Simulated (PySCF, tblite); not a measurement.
**CH₁₂BFN₂OP₂Si₃, a complex of two parts as drawn: infrared bands, NMR shifts, interaction energy and core binding energies**

What infrared bands, NMR shifts, interaction energy and core binding energies should one expect for `O=CN1[SiH2]N[SiH]1P` with `BP[SiH2]F`?

Computed with tblite 0.8.0 and PySCF 2.14.0; each step states its level. No surroundings beyond the atoms listed, unless a continuum is named. Atoms count from 0, parts from 1.

## Step 1: The system as given

23 atoms, charge 0, multiplicity 1; geometry: rigid parts in contact. Parts: 1 = atoms 0–13, `O=CN1[SiH2]N[SiH]1P`, charge 0; 2 = atoms 14–22, `BP[SiH2]F`, charge 0.

## Step 2: Bringing the parts together with GFN2-xTB

What the job is given:

```
{"job": {"kind": "dock", "xc": "GFN2-xTB", "basis": "xTB"}, "charge": 0, "multiplicity": 1, "parts": [{"atoms": "0-13", "charge": 0, "multiplicity": 1}, {"atoms": "14-22", "charge": 0, "multiplicity": 1}]}
O     -0.174107    -0.746005    -2.456649
C     -0.979700    -0.260657    -1.692780
N     -0.765116    -0.121178    -0.391047
Si    -1.553281     0.642475     0.979926
N     -0.070799     0.232838     1.776761
Si     0.748276    -0.538581     0.432222
P      2.448331     0.599888    -0.437409
H     -1.967048     0.107829    -2.032266
H     -1.774707     2.064100     0.760365
H     -2.710016    -0.128017     1.414204
H      0.245416     0.428228     2.708505
H      0.794799    -1.989341     0.616145
H      2.332387    -0.006598    -1.673997
H      3.425564    -0.284981    -0.003980
B     -0.101064     3.813062    -1.043734
P     -1.395864     3.397764    -2.259235
Si    -0.414680     2.378481    -3.964187
F     -1.601486     1.814103    -4.889811
H      0.849735     4.384723    -1.415772
H     -0.276484     3.637038     0.097458
H     -2.112644     2.371251    -1.678378
H      0.284522     3.359074    -4.780277
H      0.372481     1.184831    -3.671345
```

With the program's defaults for keys left out, this is: GFN2-xTB search for minima from random contacts, gas phase.

Run with:

```console
> OMP_NUM_THREADS=1 python cluster_run.py task.json out
```

This one command runs all jobs of the session in turn.

The program printed:

```text
step      E/eV     max force
  0    -938.91486    0.376
  1    -938.91874    0.195
  2    -938.92164    0.183
  3    -938.92424    0.214
  4    -938.93187    0.259
  5    -938.93658    0.170
  6    -938.94080    0.151
  7    -938.94472    0.193
  8    -938.94872    0.215
  9    -938.95272    0.167
 10    -938.95649    0.198
 11    -938.95984    0.166
 12    -938.96283    0.167
 13    -938.96526    0.118
 14    -938.96731    0.102
 15    -938.96947    0.142
 16    -938.97202    0.136
 17    -938.97458    0.144
 18    -938.97643    0.089
 19    -938.97746    0.068
 20    -938.97817    0.067
 21    -938.97902    0.081
 22    -938.98011    0.076
 23    -938.98146    0.095
 24    -938.98295    0.091
 25    -938.98449    0.100
 26    -938.98593    0.085
 27    -938.98711    0.069
 28    -938.98810    0.063
 29    -938.98907    0.069
 30    -938.99022    0.079
 31    -938.99155    0.095
 32    -938.99291    0.079
 33    -938.99415    0.075
 34    -938.99529    0.087
 35    -938.99648    0.086
 36    -938.99790    0.111
 37    -938.99973    0.122
 38    -939.00187    0.126
 39    -939.00383    0.124
 40    -939.00531    0.101
 41    -939.00635    0.074
 42    -939.00727    0.073
 43    -939.00836    0.079
 44    -939.00967    0.081
 45    -939.01105    0.073
 46    -939.01234    0.100
 47    -939.01334    0.096
 48    -939.01412    0.084
 49    -939.01486    0.062
 50    -939.01585    0.075
 51    -939.01650    0.074
 52    -939.01756    0.057
 53    -939.01836    0.058
 54    -939.01909    0.060
 55    -939.01974    0.077
 56    -939.02053    0.073
 57    -939.02152    0.073
 58    -939.02283    0.107
 59    -939.02458    0.126
 60    -939.02670    0.104
 61    -939.02859    0.105
 62    -939.02996    0.094
 63    -939.03112    0.091
 64    -939.03248    0.120
 65    -939.03398    0.111
 66    -939.03472    0.120
 67    -939.03645    0.071
 68    -939.03725    0.053
 69    -939.03799    0.058
 70    -939.03868    0.074
 71    -939.03964    0.071
 72    -939.04072    0.089
 73    -939.04184    0.080
 74    -939.04300    0.082
 75    -939.04404    0.065
 76    -939.04469    0.051
 77    -939.04520    0.052
 78    -939.04584    0.075
 79    -939.04672    0.098
 80    -939.04768    0.137
 81    -939.04895    0.087
 82    -939.05016    0.070
 83    -939.05149    0.088
 84    -939.05319    0.133
 85    -939.05517    0.141
 86    -939.05613    0.102
 87    -939.05841    0.101
 88    -939.05972    0.084
 89    -939.06259    0.079
 90    -939.06387    0.095
 91    -939.06617    0.094
 92    -939.06764    0.081
 93    -939.06907    0.078
 94    -939.07010    0.059
 95    -939.07095    0.057
 96    -939.07161    0.077
 97    -939.07231    0.075
 98    -939.07328    0.093
 99    -939.07448    0.074
100    -939.07526    0.070
101    -939.07571    0.052
102    -939.07602    0.038
103    -939.07637    0.042
104    -939.07677    0.047
105    -939.07714    0.038
106    -939.07744    0.040
107    -939.07772    0.043
108    -939.07806    0.042
109    -939.07848    0.048
110    -939.07896    0.046
111    -939.07943    0.043
112    -939.07985    0.043
113    -939.08027    0.059
114    -939.08075    0.056
115    -939.08142    0.077
116    -939.08253    0.112
117    -939.08515    0.143
118    -939.09287    0.273
119    -939.08562    0.140
120    -939.08300    0.044
121    -939.08733    0.143
122    -939.08836    0.343
123    -939.08584    0.177
124    -939.08430    0.160
125    -939.08526    0.118
126    -939.08497    0.083
127    -939.08561    0.153
128    -939.08581    0.206
129    -939.08562    0.257
130    -939.08456    0.063
131    -939.08567    0.245
132    -939.08553    0.219
133    -939.08549    0.256
134    -939.08473    0.213
135    -939.08870    0.404
136    -939.08619    0.186
137    -939.08597    0.091
138    -939.08596    0.159
139    -939.08591    0.119
140    -939.08595    0.155
141    -939.08594    0.151
142    -939.08603    0.183
143    -939.08611    0.208
144    -939.08604    0.201
145    -939.08609    0.205
146    -939.08608    0.200
147    -939.08675    0.340
148    -939.08607    0.173
149    -939.08596    0.133
150    -939.08614    0.200
151    -939.08633    0.252
152    -939.08605    0.160
153    -939.08550    0.074
154    -939.08611    0.183
155    -939.08618    0.207
156    -939.08583    0.106
157    -939.08656    0.286
158    -939.08565    0.080
159    -939.08622    0.289
160    -939.08421    0.322
161    -939.09073    0.454
162    -939.08348    0.905
163    -939.09400    0.469
164    -939.09571    0.503
165    -939.09122    0.941
166    -939.09982    0.585
167    -939.10189    0.619
168    -939.10723    0.897
169    -939.11158    0.723
170    -939.11380    0.700
171    -939.11276    0.682
172    -939.11283    0.704
173    -939.11220    0.700
174    -939.11385    0.709
175    -939.11615    0.724
176    -939.12183    0.750
177    -939.12561    0.739
178    -939.12709    0.716
179    -939.12666    0.633
180    -939.12919    0.673
181    -939.12987    0.668
182    -939.13071    0.660
183    -939.13098    0.658
184    -939.13125    0.662
185    -939.13136    0.682
186    -939.13145    0.672
187    -939.13162    0.673
188    -939.13213    0.662
189    -939.13387    0.623
190    -939.13586    0.612
191    -939.14196    0.595
192    -939.14474    0.567
193    -939.14420    0.547
194    -939.14555    0.561
195    -939.14196    1.087
196    -939.14737    0.656
197    -939.15749    1.071
198    -939.17873    0.763
199    -939.20689    0.548
200    -939.23475    0.412
201    -939.23475    0.412
202    -939.29942    0.343
203    -939.34089    0.282
204    -939.38427    0.203
205    -939.39782    0.131
206    -939.40443    0.172
207    -939.40773    0.194
208    -939.41129    0.119
209    -939.41195    0.131
210    -939.41340    0.200
211    -939.41460    0.119
212    -939.41571    0.087
213    -939.41615    0.215
214    -939.41684    0.149
215    -939.41724    0.091
216    -939.41809    0.057
217    -939.41817    0.079
218    -939.41863    0.038
219    -939.41871    0.037
220    -939.41877    0.019
221    -939.41879    0.013

distinct minima (kcal/mol above the one taken): 0.00 8.29 10.22 10.79
by PBE0-D3(BJ)/def2-SVP single points: 0.00 8.41 13.01 15.67
binding energy -16.197 kcal/mol
```

Run time: 3.3 min. Hardware: 1 thread of Arm Neoverse V1, shared host.

The steps of the relaxation: (the energy doesn't fall at every step)

| step | energy from step 0 (eV) | largest force (eV/Å) |
| --- | --- | --- |
| 0 | 0.0000 | 0.3757 |
| 9 | -0.0379 | 0.1672 |
| 18 | -0.0616 | 0.0898 |
| 27 | -0.0723 | 0.0690 |
| 36 | -0.0830 | 0.1103 |
| 45 | -0.0962 | 0.0731 |
| 54 | -0.1042 | 0.0598 |
| 63 | -0.1163 | 0.0905 |
| 72 | -0.1259 | 0.0886 |
| 81 | -0.1341 | 0.0865 |
| 90 | -0.1490 | 0.0948 |
| 99 | -0.1596 | 0.0741 |
| 108 | -0.1632 | 0.0412 |
| 117 | -0.1703 | 0.1430 |
| 126 | -0.1701 | 0.0829 |
| 135 | -0.1738 | 0.4041 |
| 144 | -0.1712 | 0.2008 |
| 153 | -0.1706 | 0.0742 |
| 162 | -0.1686 | 0.9052 |
| 171 | -0.1979 | 0.6821 |
| 180 | -0.2143 | 0.6732 |
| 189 | -0.2190 | 0.6235 |
| 198 | -0.2639 | 0.7633 |
| 207 | -0.4929 | 0.1938 |
| 216 | -0.5032 | 0.0569 |
| 221 | -0.5039 | 0.0132 |

Distances of close pairs at the start and the end, largest changes first:

| bond | before (Å) | after (Å) | change (Å) |
| --- | --- | --- | --- |
| P6–B14 | 4.146 | 1.967 | -2.180 |
| B14–P15 | 1.824 | 1.948 | +0.124 |
| B14–H19 | 1.168 | 1.199 | +0.031 |
| B14–H18 | 1.170 | 1.191 | +0.020 |
| Si3–N4 | 1.732 | 1.751 | +0.019 |
| P6–H13 | 1.388 | 1.405 | +0.018 |
| P15–H20 | 1.380 | 1.398 | +0.017 |
| Si16–F17 | 1.607 | 1.621 | +0.014 |

Contacts between the parts in the structure taken on (a selection, picked against the atoms' radii; other short pairs can be missing):

| atoms | distance (Å) | kind (by distance and angle) | angle (°) |
| --- | --- | --- | --- |
| P6···B14 | 1.97 | bonding distance | – |
| Si16···O0 | 2.97 | tetrel bond | 173 |

Minima and a leading contact of each: 0.00 kcal/mol, P6···B14 1.97 Å (bond); 8.29 kcal/mol, P6···B14 3.03 Å (inside the van der Waals sum); 10.22 kcal/mol, H13···B14 2.36 Å (inside the van der Waals sum); 10.79 kcal/mol, C1···H18 2.64 Å (inside the van der Waals sum).

## Step 3: Infrared spectrum: GFN2-xTB

What the job is given:

```
{"job": {"kind": "ir", "xc": "GFN2-xTB", "basis": "xTB"}, "charge": 0, "multiplicity": 1, "parts": [{"atoms": "0-13", "charge": 0, "multiplicity": 1}, {"atoms": "14-22", "charge": 0, "multiplicity": 1}]}
O     -0.052363     0.036446    -2.263547
C     -1.120718    -0.064164    -1.672829
N     -1.163565    -0.338299    -0.381109
Si    -2.168055     0.200046     0.965980
N     -0.626352     0.249818     1.794308
Si     0.391141    -0.295839     0.490638
P      1.632761     1.063536    -0.766441
H     -2.079857     0.051014    -2.193108
H     -2.787147     1.494696     0.751087
H     -3.010745    -0.908731     1.385445
H     -0.398090     0.532817     2.730590
H      0.883521    -1.661494     0.667581
H      2.255717     0.236997    -1.681253
H      2.761136     1.191541     0.061288
B      1.176218     2.953476    -1.062592
P     -0.519009     3.341526    -1.940651
Si    -0.292081     2.460664    -3.958218
F     -1.670775     1.685275    -4.314763
H      2.091356     3.403840    -1.676783
H      1.142008     3.332026     0.074551
H     -1.291211     2.310606    -1.398358
H     -0.284829     3.575166    -4.905392
H      0.736035     1.488301    -4.313091
```

Level: GFN2-xTB harmonic vibrations, gas phase.

The program printed:

```text
mode    cm-1     km/mol
  1      35.3      1.42
  2      46.7      2.54
  3      60.3      5.67
  4      77.3      0.85
  5      94.0      6.78
  6     120.5      3.82
  7     125.8     10.38
  8     154.6      6.26
  9     161.8      1.45
 10     187.8      6.80
 11     195.4     13.62
 12     236.2     25.90
 13     267.2      4.59
 14     318.2     26.73
 15     374.7    119.89
 16     404.2      2.34
 17     433.0      1.56
 18     454.7     17.54
 19     465.0      9.36
 20     476.3     69.25
 21     487.8     10.63
 22     506.7      9.46
 23     538.2      4.17
 24     550.2     56.32
 25     561.1     62.17
 26     568.1     40.80
 27     579.6     74.73
 28     590.8     21.31
 29     628.8     77.25
 30     637.6    180.06
 31     681.8    200.73
 32     694.1    186.90
 33     710.6     33.68
 34     737.0     77.92
 35     759.2    207.79
 36     768.9     69.04
 37     781.1     53.71
 38     786.7     84.90
 39     807.3    267.46
 40     820.9     65.37
 41     876.1    162.69
 42     921.3    109.03
 43     939.6      3.23
 44     944.3     66.67
 45     995.5    229.01
 46    1085.3    210.24
 47    1129.9     78.04
 48    1167.2     56.42
 49    1308.2     26.18
 50    1400.4    179.98
 51    1640.7    540.46
 52    2156.3    354.18
 53    2195.1    326.23
 54    2243.4    438.69
 55    2249.4    226.00
 56    2278.0    117.03
 57    2332.2    362.31
 58    2361.8     72.32
 59    2364.8    207.59
 60    2374.0    144.43
 61    2449.6    114.75
 62    2880.9     58.45
 63    3507.2      2.18
```

It took 3.6 s on 1 thread of Arm Neoverse V1, shared host.

The strongest bands and the atoms that carry them:

| cm⁻¹ | km/mol | atoms |
| --- | --- | --- |
| 807 | 267.5 | H22 45 %, H21 38 %, H13 10 % |
| 1641 | 540.5 | C1 64 %, O0 30 % |
| 2156 | 354.2 | H20 94 % |
| 2195 | 326.2 | H13 95 % |
| 2243 | 438.7 | H21 76 %, H22 18 % |
| 2332 | 362.3 | H9 93 % |

Strongest bands of the parts alone (cm⁻¹, km/mol): part 1: 650 (366), 1731 (604), 2300 (475); part 2: 689 (259), 765 (223), 2277 (232).

On forming the cluster at 298.15 K and 1 atm (harmonic, kcal/mol): zero-point energy +2.37, all enthalpy terms beyond the electronic energy +1.54, −TΔS +15.49.

(Part 1 of 4 ends here.)
